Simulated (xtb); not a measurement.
# CH3Cl2Pb− (SMILES [CH3][Pb-]([Cl])[Cl]) at GFN2-xTB

What is the solvation energy at fixed shape (ALPB, ethanol) of CH3Cl2Pb− at GFN2-xTB? 

The calculation is run with xtb 6.7.1 later snapshot.

1 further run of the same task is left out (set aside as unsound or not needed).

## (1) The molecule

CH3Cl2Pb−: 7 atoms, total charge -1, spin state singlet. As SMILES, `[CH3][Pb-]([Cl])[Cl]`. Geometry: a GFN2-xTB relaxation, a rough one for these elements and not checked as a minimum.

Bond lengths: C1–Pb2 2.401 Å, Pb2–Cl3 2.608 Å, Pb2–Cl4 2.609 Å, C1–H5 1.091 Å, C1–H6 1.085 Å, C1–H7 1.085 Å. Angles: C1–Pb2–Cl3 96.4°, C1–Pb2–Cl4 96.3°, Cl3–Pb2–Cl4 107.3°, Pb2–C1–H5 109.8°, Pb2–C1–H6 112.2°, Pb2–C1–H7 112.6°, H5–C1–H6 107.4°, H5–C1–H7 107.3°, H6–C1–H7 107.3°.

## (2) The charge distribution at GFN2-xTB

Contents of mol.xyz:

```xyz
7
CH3Cl2Pb
C     -1.03346    -0.00170    -0.01031
Pb     1.16172     0.00172    -0.98299
Cl     2.04615    -2.09667     0.28900
Cl     2.03541     2.10532     0.28823
H     -1.78252    -0.14476    -0.78997
H     -1.26103     0.93340     0.49120
H     -1.16629    -0.79730     0.71484
```

Run with:

```sh
$ xtb mol.xyz -c -1 --esp > run.log
```

Log:

```text
* xtb version 6.7.1
[...]
          :  # basis functions                  31          :
[...]
          :  # electrons                        26          :
[...]
          :  Hamiltonian                  GFN2-xTB          :
[...]
          :  net charge                         -1          :
          :  unpaired electrons                  0          :
[...]
   *** convergence criteria satisfied after 12 iterations ***
[...]
         ::                     SUMMARY                     ::
         :::::::::::::::::::::::::::::::::::::::::::::::::::::
         :: total energy             -15.405217307471 Eh    ::
         :: gradient norm              0.000182065167 Eh/a0 ::
         :: HOMO-LUMO gap              5.052586767881 eV    ::
         ::.................................................::
         :: SCC energy               -15.458268451395 Eh    ::
         :: -> isotropic ES            0.142892333803 Eh    ::
         :: -> anisotropic ES          0.000916329010 Eh    ::
         :: -> anisotropic XC          0.000334486774 Eh    ::
         :: -> dispersion             -0.005535218570 Eh    ::
         :: repulsion energy           0.053051143924 Eh    ::
         :: add. restraining           0.000000000000 Eh    ::
         :: total charge              -1.000000000000 e     ::
         :::::::::::::::::::::::::::::::::::::::::::::::::::::
[...]
        13        2.0000           -0.2172837              -5.9126 (HOMO)
        14                         -0.0316045              -0.8600 (LUMO)
[...]
     #   Z          covCN         q      C6AA      α(0)
     1   6          3.630    -0.213    25.208     7.230
     2  82          2.477     0.499   461.145    42.763
     3  17          0.811    -0.626   120.341    16.782
     4  17          0.811    -0.626   120.344    16.782
     5   1          0.924    -0.029     3.623     2.977
     6   1          0.925    -0.004     3.120     2.762
     7   1          0.925     0.000     3.058     2.735
[...]
molecular dipole:
                 x           y           z       tot (Debye)
 q only:       -3.213      -0.007      -1.565
   full:       -3.425      -0.009      -1.679       9.695
molecular quadrupole (traceless):
[...]
          | TOTAL ENERGY              -15.405217307471 Eh   |
          | GRADIENT NORM               0.000182065167 Eh/α |
          | HOMO-LUMO GAP               5.052586767881 eV   |
           -------------------------------------------------
[...]
```

Standard error:

```text
normal termination of xtb
```

Run time: 0.35 s. Hardware: 1 thread of Arm Neoverse V1, shared host.

Atomic charges (e):

| atom | Mulliken |
| --- | --- |
| C1 | -0.213 |
| Pb2 | +0.499 |
| Cl3 | -0.626 |
| Cl4 | -0.626 |
| H5 | -0.029 |
| H6 | -0.004 |
| H7 | +0.000 |

## (3) The charge distribution at GFN2-xTB (ALPB ethanol)

Contents of geom.xyz:

```xyz
7

C     -1.033460    -0.001700    -0.010310
Pb     1.161720     0.001720    -0.982990
Cl     2.046150    -2.096670     0.289000
Cl     2.035410     2.105320     0.288230
H     -1.782520    -0.144760    -0.789970
H     -1.261030     0.933400     0.491200
H     -1.166290    -0.797300     0.714840
```

Run with:

```sh
$ xtb geom.xyz --esp --chrg -1 -u 0 --alpb ethanol > geom.out 2> xtb.err
```

Log:

```text
* xtb version 6.7.1
[...]
      * Solvation model:               ALPB
        Solvent                        ethanol
[...]
        Solvent mass                       4.6070E+01 g/mol
[...]
          :  # basis functions                  31          :
[...]
          :  # electrons                        26          :
[...]
          :  Hamiltonian                  GFN2-xTB          :
[...]
          :  net charge                         -1          :
          :  unpaired electrons                  0          :
[...]
   *** convergence criteria satisfied after 11 iterations ***
[...]
         ::                     SUMMARY                     ::
         :::::::::::::::::::::::::::::::::::::::::::::::::::::
         :: total energy             -15.489929071915 Eh    ::
         :: w/o Gsasa/hb/shift       -15.484514699376 Eh    ::
         :: gradient norm              0.007836656902 Eh/a0 ::
         :: HOMO-LUMO gap              5.052373182534 eV    ::
         ::.................................................::
         :: SCC energy               -15.542980215839 Eh    ::
         :: -> isotropic ES            0.153130736854 Eh    ::
         :: -> anisotropic ES         -0.000147082374 Eh    ::
         :: -> anisotropic XC          0.000602781196 Eh    ::
         :: -> dispersion             -0.005515734406 Eh    ::
         :: -> Gsolv                  -0.086096455618 Eh    ::
         ::    -> Gelec               -0.080682083079 Eh    ::
         ::    -> Gsasa               -0.008804139424 Eh    ::
         ::    -> Ghb                 -0.000021496750 Eh    ::
         ::    -> Gshift               0.003411263635 Eh    ::
[...]
        13        2.0000           -0.3521423              -9.5823 (HOMO)
        14                         -0.1664710              -4.5299 (LUMO)
[...]
     #   Z          covCN         q      C6AA      α(0)
     1   6          3.630    -0.219    25.341     7.249
     2  82          2.477     0.569   458.713    42.650
     3  17          0.811    -0.671   122.054    16.901
     4  17          0.811    -0.671   122.058    16.901
     5   1          0.924    -0.002     3.095     2.751
     6   1          0.925    -0.003     3.107     2.757
     7   1          0.925    -0.003     3.114     2.759
[...]
molecular dipole:
                 x           y           z       tot (Debye)
 q only:       -3.478      -0.008      -1.788
   full:       -3.612      -0.010      -1.835      10.297
molecular quadrupole (traceless):
[...]
          | TOTAL ENERGY              -15.489929071915 Eh   |
          | GRADIENT NORM               0.007836656902 Eh/α |
          | HOMO-LUMO GAP               5.052373182534 eV   |
           -------------------------------------------------
[...]
```

Standard error:

```text
normal termination of xtb
```

Wall time 0.35 s (1 thread of Arm Neoverse V1, shared host).

Atomic charges (e):

| atom | Mulliken |
| --- | --- |
| C1 | -0.219 |
| Pb2 | +0.569 |
| Cl3 | -0.671 |
| Cl4 | -0.671 |
| H5 | -0.002 |
| H6 | -0.003 |
| H7 | -0.003 |

## (4) What came out

At GFN2-xTB:

| quantity | value |
| --- | --- |
| gas phase: total energy | -15.40522 Eh |
| gas phase: HOMO energy | -5.91 eV |
| gas phase: LUMO energy | -0.86 eV |
| gas phase: HOMO–LUMO gap | 5.05 eV |
| gas phase: dispersion energy | -14.53 kJ/mol |
| gas phase: mean polarisability (D4 model) | 92.0 bohr³ |
| ALPB, ethanol: total energy | -15.48993 Eh |
| ALPB, ethanol: HOMO energy | -9.58 eV |
| ALPB, ethanol: LUMO energy | -4.53 eV |
| ALPB, ethanol: HOMO–LUMO gap | 5.05 eV |
| ALPB, ethanol: dispersion energy | -14.48 kJ/mol |
| ALPB, ethanol: solvent term in the energy | -226.0 kJ/mol |
| ALPB, ethanol: mean polarisability (D4 model) | 92.0 bohr³ |
| energy change from gas to solvent at fixed shape | -2.305 eV |

In words: The solvent model (ALPB, ethanol) lowers the energy by 2.31 eV (−222 kJ/mol) at the same shape. Mulliken charges (gas phase) run from -0.63 on Cl4 to +0.50 on Pb2.
